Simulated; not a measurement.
This script for a single point from an input written key by key of C2H6SeSi, SMILES C=C([SiH3])[SeH] with the Python package of the program (0.2.0) holds a mistake.

Contents of `input.yaml`:
```yaml
crystal:
  periodic: [false, false, false]
  atoms:
    - { symbol: C, position_ang: [-1.1435, 0.9261, -0.1406] }
    - { symbol: C, position_ang: [-0.2336, 0.081, -0.4139] }
    - { symbol: Si, position_ang: [0.4755, -0.9385, 0.9221] }
    - { symbol: Se, position_ang: [0.4856, -0.133, -2.2129] }
    - { symbol: H, position_ang: [-1.563, 1.1053, 0.8397] }
    - { symbol: H, position_ang: [-1.6182, 1.5842, -0.9532] }
    - { symbol: H, position_ang: [1.978, -0.6674, 1.0193] }
    - { symbol: H, position_ang: [0.3331, -2.3467, 0.6306] }
    - { symbol: H, position_ang: [-0.1176, -0.5947, 2.2661] }
    - { symbol: H, position_ang: [1.4867, 0.9325, -1.9543] }
basis:
  gaussian: { orbitals: def2-SVP }
hamiltonian:
  xc: { name: wB97M-V }
output:
  forces: true
```

The script, `run_deck.py`:
```python
import dft as az
import numpy as np


def main() -> None:
    session = az.Session.from_deck('input.yaml')
    report = session.plan(threads=1).execute().report()

    print(f'E = {report["free_energy_ev"]:.6f} eV = {report["free_energy_ev"] / 27.211386246:.7f} Ha')
    print('converged:', report['converged'], ' doubts:', report['published_state_doubts'] or 'none')
    symbols = ['C', 'C', 'Si', 'Se', 'H', 'H', 'H', 'H', 'H', 'H']

    print('forces (eV/A)')
    for symbol, f in zip(symbols, report['forces_ev_ang']):
        print(f'  {symbol:2s} {f[0]:9.4f} {f[1]:9.4f} {f[2]:9.4f}')
    charges = report['charge_distribution']
    dipole = np.array(charges['dipole_moment_e_ang']) * 4.803205
    print('dipole (D): {:.3f} {:.3f} {:.3f}, length {:.3f}'.format(*dipole, np.linalg.norm(dipole)))
    print('atom  Mulliken   Lowdin')
    for symbol, m, l in zip(symbols, charges['mulliken_charges_e'], charges['lowdin_charges_e']):
        print(f'{symbol:4s} {m:9.3f} {l:8.3f}')


if __name__ == '__main__':
    main()
```

```console
$ python run_deck.py
Traceback (most recent call last):
  File "run_deck.py", line 25, in <module>
    main()
    ~~~~^^
  File "run_deck.py", line 7, in main
    report = session.plan(threads=1).execute().report()
TypeError: 'dict' object is not callable
$ echo $?
1
```

Why does it end like this?

The fault: report is a dict, not a method. The correction:

```diff
--- before
+++ after
@@ -6,3 +6,3 @@
     session = az.Session.from_deck('input.yaml')
-    report = session.plan(threads=1).execute().report()
+    report = session.plan(threads=1).execute().report
```

With that change:

```console
$ python run_deck.py
E = -75380.054490 eV = -2770.1659081 Ha
converged: True  doubts: none
forces (eV/A)
  C    -4.1005    4.2169   -1.2275
  C     2.7346   -2.4931   -1.1297
  Si    1.5937    0.1354    1.1519
  Se    0.1353    0.3762    0.3487
  H    -0.0303   -0.1321    0.5950
  H     0.6439   -0.8085    0.9992
  H    -0.6202   -0.0933   -0.0373
  H    -0.1871   -0.8274   -0.1047
  H    -0.0233   -0.0759   -0.3831
  H    -0.1461   -0.2983   -0.2125
dipole (D): -0.563 1.043 0.397, length 1.250
atom  Mulliken   Lowdin
C        0.035    0.006
C       -0.390   -0.331
Si       0.482    0.344
Se       0.027    0.230
H        0.034    0.005
H        0.045    0.017
H       -0.092   -0.087
H       -0.087   -0.085
H       -0.104   -0.085
H        0.050   -0.015
```

Caveats:
- Total energies depend on the basis set; only differences at equal settings carry meaning.
- The geometry is a force-field or estimated start, not a minimum of this method, and the basis set is short of its limit.
- The Löwdin charges here are taken after orthogonalising the functions within each atom; they differ from plain Löwdin charges, and their signs can be unphysical.
- Timing: 9.6 s on 1 thread of Intel(R) Xeon(R) Platinum 8488C (Sapphire Rapids) (shared host), peak memory 0.39 GiB.

(Lines on the test bed's own set-up are left out of the output.)
